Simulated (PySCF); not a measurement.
# CH₅BrSSi, a complex of two parts: NMR shifts

What NMR shifts should one expect for `[SiH3]Br` with `C=S`?

Computed with PySCF 2.14.0; each step states its level. No surroundings beyond the atoms listed, unless a continuum is named. Atoms count from 0, parts from 1.

## Step 1: The system as given

9 atoms, charge 0, multiplicity 1; geometry: GFN2-xTB, MD frame. Parts: 1 = atoms 0–4, `[SiH3]Br`, charge 0; 2 = atoms 5–8, `C=S`, charge 0.

## Step 2: NMR shieldings: 250 fs

What the job is given:

```
{"job": {"kind": "nmr", "xc": "PBE0", "basis": "pcSseg-1", "pop": false}, "charge": 0, "multiplicity": 1, "parts": [{"atoms": "0-4", "charge": 0, "multiplicity": 1}, {"atoms": "5-8", "charge": 0, "multiplicity": 1}]}
Si    -2.024199    -1.681918     1.116697
Br    -1.243907     0.384604     1.455901
H     -3.320309    -1.622824     1.912838
H     -2.336583    -2.060941    -0.314777
H     -0.961859    -2.508154     1.605636
C      2.225499     1.165562    -0.159009
S      1.569265    -0.018391    -0.987275
H      2.717088     1.078635     0.808281
H      2.120226     2.181413    -0.579285
```

With the program's defaults for keys left out, this is: GIAO PBE0/pcSseg-1 NMR shielding, non-relativistic, gas phase.

Started as:

```
$ OMP_NUM_THREADS=1 python cluster_run.py task.json out
```

The driver reads the jobs from task.json and runs them one after another.

The log of the run:

```text
coarse grid: 37600 points
cycle   1  E = -3301.9878875038  dE = -1.159e+00  |g| = 6.995e-01  |ddm| = 2.740e+00
cycle   2  E = -3301.9790038119  dE =  8.884e-03  |g| = 4.307e-01  |ddm| = 6.759e-01
cycle   3  E = -3301.9921548248  dE = -1.315e-02  |g| = 2.785e-01  |ddm| = 6.024e-01
cycle   4  E = -3302.0138194266  dE = -2.166e-02  |g| = 5.383e-02  |ddm| = 2.834e-01
cycle   5  E = -3302.0145086075  dE = -6.892e-04  |g| = 8.205e-03  |ddm| = 5.053e-02
cycle   6  E = -3302.0145263461  dE = -1.774e-05  |g| = 2.133e-03  |ddm| = 1.022e-02
cycle   7  E = -3302.0145272121  dE = -8.660e-07  |g| = 5.694e-04  |ddm| = 2.795e-03
final grid: 74816 points
cycle   8  E = -3302.0145394245  dE =  7.745e-08  |g| = 8.470e-04  |ddm| = 1.545e-03
cycle   9  E = -3302.0145390428  dE =  3.817e-07  |g| = 1.464e-03  |ddm| = 2.013e-03
cycle  10  E = -3302.0145395798  dE = -5.370e-07  |g| = 2.172e-04  |ddm| = 1.339e-03
cycle  11  E = -3302.0145395902  dE = -1.035e-08  |g| = 1.389e-05  |ddm| = 2.149e-04
cycle  12  E = -3302.0145395902  dE = -6.594e-11  |g| = 2.693e-06  |ddm| = 1.620e-05
converged SCF energy = -3302.0145395902

GIAO shielding tensors (ppm)
atom      isotropic    diamagn.    paramagn.     s11        s22        s33       span
  0 Si     386.267     877.345    -491.078    332.280    373.984    452.537    120.257
  1 Br    2793.086    3127.479    -334.393   2699.376   2826.912   2852.970    153.594
  2 H       25.593      25.962      -0.369     20.827     23.674     32.279     11.452
  3 H       26.106      27.593      -1.488     22.567     24.139     31.611      9.044
  4 H       26.703      28.578      -1.875     22.237     24.804     33.069     10.831
  5 C      -74.229     258.100    -332.329   -233.695   -148.219    159.225    392.920
  6 S     -836.461    1058.613   -1895.074  -2804.829   -549.119    844.564   3649.394
  7 H       19.504      30.341     -10.837     12.811     21.455     24.247     11.435
  8 H       20.074      29.430      -9.355     13.771     21.299     25.152     11.380

== part 1 alone, relaxed ==
coarse grid: 21160 points
cycle   1  E = -2864.7576392220  dE = -1.239e+00  |g| = 6.767e-01  |ddm| = 2.037e+00
cycle   2  E = -2864.7649191151  dE = -7.280e-03  |g| = 3.005e-01  |ddm| = 3.720e-01
cycle   3  E = -2864.7713442247  dE = -6.425e-03  |g| = 6.103e-02  |ddm| = 2.135e-01
cycle   4  E = -2864.7720735193  dE = -7.293e-04  |g| = 1.708e-02  |ddm| = 7.027e-02
cycle   5  E = -2864.7721475505  dE = -7.403e-05  |g| = 2.060e-03  |ddm| = 1.827e-02
cycle   6  E = -2864.7721482901  dE = -7.396e-07  |g| = 3.302e-04  |ddm| = 3.033e-03
final grid: 41120 points
cycle   7  E = -2864.7721463680  dE = -1.772e-08  |g| = 3.431e-04  |ddm| = 9.112e-04
cycle   8  E = -2864.7721463702  dE = -2.222e-09  |g| = 3.767e-04  |ddm| = 7.326e-04
cycle   9  E = -2864.7721463863  dE = -1.610e-08  |g| = 2.144e-05  |ddm| = 3.263e-04
cycle  10  E = -2864.7721463864  dE = -1.378e-10  |g| = 3.859e-06  |ddm| = 2.667e-05
converged SCF energy = -2864.7721463864

GIAO shielding tensors (ppm)
atom      isotropic    diamagn.    paramagn.     s11        s22        s33       span
  0 Si     392.453     877.282    -484.829    367.169    367.319    442.870     75.701
  1 Br    2892.128    3124.322    -232.193   2857.603   2909.305   2909.478     51.875
  2 H       26.591      28.009      -1.418     22.130     24.583     33.059     10.929
  3 H       26.590      28.006      -1.416     22.130     24.582     33.057     10.926
  4 H       26.589      28.006      -1.416     22.132     24.584     33.052     10.920

== part 2 alone, relaxed ==
coarse grid: 3952 points
cycle   1  E = -437.2205094682  dE =  1.004e-01  |g| = 1.732e-01  |ddm| = 1.845e+00
cycle   2  E = -437.1989663748  dE =  2.154e-02  |g| = 3.340e-01  |ddm| = 5.883e-01
cycle   3  E = -437.2320014965  dE = -3.304e-02  |g| = 3.759e-02  |ddm| = 3.324e-01
cycle   4  E = -437.2323469500  dE = -3.455e-04  |g| = 1.518e-02  |ddm| = 4.847e-02
cycle   5  E = -437.2324055449  dE = -5.859e-05  |g| = 1.003e-03  |ddm| = 1.284e-02
cycle   6  E = -437.2324057134  dE = -1.685e-07  |g| = 3.770e-04  |ddm| = 1.355e-03
final grid: 33704 points
cycle   7  E = -437.2468074077  dE =  2.715e-07  |g| = 7.538e-03  |ddm| = 1.361e-02
cycle   8  E = -437.2467584764  dE =  4.893e-05  |g| = 1.505e-02  |ddm| = 1.793e-02
cycle   9  E = -437.2468222307  dE = -6.375e-05  |g| = 4.743e-04  |ddm| = 1.327e-02
cycle  10  E = -437.2468223114  dE = -8.071e-08  |g| = 4.546e-05  |ddm| = 7.042e-04
cycle  11  E = -437.2468223119  dE = -4.795e-10  |g| = 1.620e-05  |ddm| = 5.707e-05
converged SCF energy = -437.2468223119

GIAO shielding tensors (ppm)
atom      isotropic    diamagn.    paramagn.     s11        s22        s33       span
  0 C      -79.248     256.552    -335.801   -239.596   -157.715    159.566    399.162
  1 S     -879.868    1055.863   -1935.730  -2901.795   -578.601    840.793   3742.589
  2 H       19.819      29.843     -10.024     13.753     22.181     23.523      9.771
  3 H       19.813      29.841     -10.028     13.749     22.193     23.498      9.750
```

Run time: 15 s. Hardware: 1 thread of Intel Xeon Platinum 8375C at 2.90GHz, shared host; peak memory 0.66 GiB.

The references, computed at this level on geometries of the same kind, shield at (ppm): ¹H TMS 31.72, ¹³C TMS 186.9, ²⁹Si TMS 349.2, ³³S CS2 504, ⁷⁹Br HBr 2622. Their shielding less the atom's gives the shift. The references are single molecules in the gas phase. Each atom is listed at this fixed geometry, with no averaging over motion; a spectrum would average atoms that exchange fast.

```
atoms                         environment  σ (ppm)  δ (ppm)
   C5             carbon bonded to S, 2 H    -74.2    261.2
   H7    hydrogen on a carbon bonded to S    19.50    12.21
   H8    hydrogen on a carbon bonded to S    20.07    11.64
   H2  hydrogen on a silicon bonded to Br    25.59     6.12
   H3  hydrogen on a silicon bonded to Br    26.11     5.61
   H4  hydrogen on a silicon bonded to Br    26.70     5.01
  Si0           silicon bonded to Br, 3 H    386.3    -37.1
  Br1                bromine bonded to Si     2793     -171
   S6                  sulfur bonded to C     -836     1340
```

## Step 3: Shielding tensors: 400 fs

What the job is given:

```
{"job": {"kind": "nmr", "xc": "PBE0", "basis": "pcSseg-1", "pop": false}, "charge": 0, "multiplicity": 1, "parts": [{"atoms": "0-4", "charge": 0, "multiplicity": 1}, {"atoms": "5-8", "charge": 0, "multiplicity": 1}]}
Si    -2.638719    -1.337077     1.002303
Br    -1.124628     0.328552     1.654116
H     -3.440596    -1.486202     2.153259
H     -3.273834    -0.708115    -0.103734
H     -1.773131    -2.402079     0.541441
C      2.316643     0.726446     0.585123
S      1.965114     0.411865    -0.935330
H      2.934758     1.569502     0.802062
H      2.001940     0.074830     1.356364
```

Level: GIAO PBE0/pcSseg-1 NMR shielding, non-relativistic, gas phase.

The log of the run:

```text
coarse grid: 37600 points
cycle   1  E = -3301.9809563614  dE = -1.147e+00  |g| = 6.954e-01  |ddm| = 2.734e+00
cycle   2  E = -3301.9774059553  dE =  3.550e-03  |g| = 3.995e-01  |ddm| = 7.039e-01
cycle   3  E = -3301.9897851099  dE = -1.238e-02  |g| = 2.582e-01  |ddm| = 5.764e-01
cycle   4  E = -3302.0082009287  dE = -1.842e-02  |g| = 5.452e-02  |ddm| = 2.671e-01
cycle   5  E = -3302.0089508342  dE = -7.499e-04  |g| = 1.150e-02  |ddm| = 5.655e-02
cycle   6  E = -3302.0089830364  dE = -3.220e-05  |g| = 2.002e-03  |ddm| = 1.349e-02
cycle   7  E = -3302.0089837187  dE = -6.823e-07  |g| = 5.447e-04  |ddm| = 2.773e-03
final grid: 74816 points
cycle   8  E = -3302.0089765293  dE =  5.102e-08  |g| = 7.810e-04  |ddm| = 1.522e-03
cycle   9  E = -3302.0089762170  dE =  3.123e-07  |g| = 1.336e-03  |ddm| = 1.867e-03
cycle  10  E = -3302.0089766622  dE = -4.453e-07  |g| = 2.030e-04  |ddm| = 1.227e-03
cycle  11  E = -3302.0089766713  dE = -9.062e-09  |g| = 1.634e-05  |ddm| = 2.033e-04
cycle  12  E = -3302.0089766714  dE = -6.276e-11  |g| = 2.819e-06  |ddm| = 1.786e-05
converged SCF energy = -3302.0089766714

GIAO shielding tensors (ppm)
atom      isotropic    diamagn.    paramagn.     s11        s22        s33       span
  0 Si     381.446     879.194    -497.747    350.940    359.224    434.175     83.235
  1 Br    2822.954    3127.759    -304.805   2763.577   2820.763   2884.522    120.946
  2 H       27.028      28.320      -1.292     22.235     25.187     33.662     11.427
  3 H       27.023      29.609      -2.586     22.435     25.291     33.342     10.907
  4 H       26.574      29.267      -2.692     22.165     25.066     32.492     10.326
  5 C      -79.858     256.919    -336.777   -242.233   -162.273    164.932    407.165
  6 S     -865.277    1057.982   -1923.259  -2867.498   -582.255    853.922   3721.420
  7 H       19.920      28.876      -8.957     13.326     22.257     24.176     10.850
  8 H       19.801      33.160     -13.358     11.735     22.240     25.429     13.694
```

Run time: 9.8 s. Hardware: 1 thread of Intel Xeon Platinum 8375C at 2.90GHz, shared host; peak memory 0.67 GiB.

In short: δ C5 266.8, Si0 -32.3, Br1 -201, S6 1369, H8 11.92, H7 11.80 ppm.

## Step 4: Nuclear shieldings: 550 fs

What the job is given:

```
{"job": {"kind": "nmr", "xc": "PBE0", "basis": "pcSseg-1", "pop": false}, "charge": 0, "multiplicity": 1, "parts": [{"atoms": "0-4", "charge": 0, "multiplicity": 1}, {"atoms": "5-8", "charge": 0, "multiplicity": 1}]}
Si    -2.578977    -0.698409     0.309067
Br    -1.133670     0.422764     1.574195
H     -3.235858    -1.613973     1.224919
H     -3.403553     0.395655    -0.192219
H     -1.726029    -1.379562    -0.643197
C      2.248370     1.073637     0.606385
S      2.017301     0.442114    -0.838936
H      3.201210     1.693071     0.747107
H      1.474773     1.053267     1.374043
```

Level: GIAO PBE0/pcSseg-1 NMR shielding, non-relativistic, gas phase.

The log of the run:

```text
coarse grid: 37600 points
cycle   1  E = -3301.9864428121  dE = -1.137e+00  |g| = 7.007e-01  |ddm| = 2.751e+00
cycle   2  E = -3301.9724978557  dE =  1.394e-02  |g| = 4.545e-01  |ddm| = 7.100e-01
cycle   3  E = -3301.9870368614  dE = -1.454e-02  |g| = 3.041e-01  |ddm| = 6.547e-01
cycle   4  E = -3302.0132608798  dE = -2.622e-02  |g| = 5.011e-02  |ddm| = 3.058e-01
cycle   5  E = -3302.0138423554  dE = -5.815e-04  |g| = 7.055e-03  |ddm| = 4.743e-02
cycle   6  E = -3302.0138555758  dE = -1.322e-05  |g| = 2.021e-03  |ddm| = 9.022e-03
cycle   7  E = -3302.0138564167  dE = -8.408e-07  |g| = 5.682e-04  |ddm| = 2.608e-03
final grid: 74816 points
cycle   8  E = -3302.0138712964  dE =  6.912e-08  |g| = 8.382e-04  |ddm| = 1.568e-03
cycle   9  E = -3302.0138709496  dE =  3.468e-07  |g| = 1.418e-03  |ddm| = 1.961e-03
cycle  10  E = -3302.0138714460  dE = -4.963e-07  |g| = 2.296e-04  |ddm| = 1.302e-03
cycle  11  E = -3302.0138714584  dE = -1.240e-08  |g| = 1.368e-05  |ddm| = 2.329e-04
cycle  12  E = -3302.0138714584  dE = -4.547e-11  |g| = 2.141e-06  |ddm| = 1.650e-05
converged SCF energy = -3302.0138714584

GIAO shielding tensors (ppm)
atom      isotropic    diamagn.    paramagn.     s11        s22        s33       span
  0 Si     389.088     878.600    -489.512    355.074    379.548    432.642     77.567
  1 Br    2886.539    3127.469    -240.930   2826.436   2900.577   2932.603    106.167
  2 H       26.543      27.766      -1.223     21.919     24.689     33.021     11.101
  3 H       26.235      28.000      -1.765     21.489     24.214     33.002     11.513
  4 H       26.418      29.126      -2.708     21.390     25.055     32.808     11.417
  5 C      -81.314     257.320    -338.635   -242.440   -150.645    149.141    391.581
  6 S     -853.017    1058.145   -1911.162  -2811.895   -576.455    829.299   3641.194
  7 H       19.295      25.524      -6.229     15.074     19.208     23.602      8.528
  8 H       19.174      32.418     -13.244     15.339     19.192     22.990      7.650
```

Wall time 9.7 s (1 thread of Intel Xeon Platinum 8375C at 2.90GHz, shared host); peak memory 0.67 GiB.

In short: δ C5 268.2, Si0 -39.9, Br1 -264, S6 1357, H8 12.54, H7 12.42 ppm.

[end of part 1 of 2]
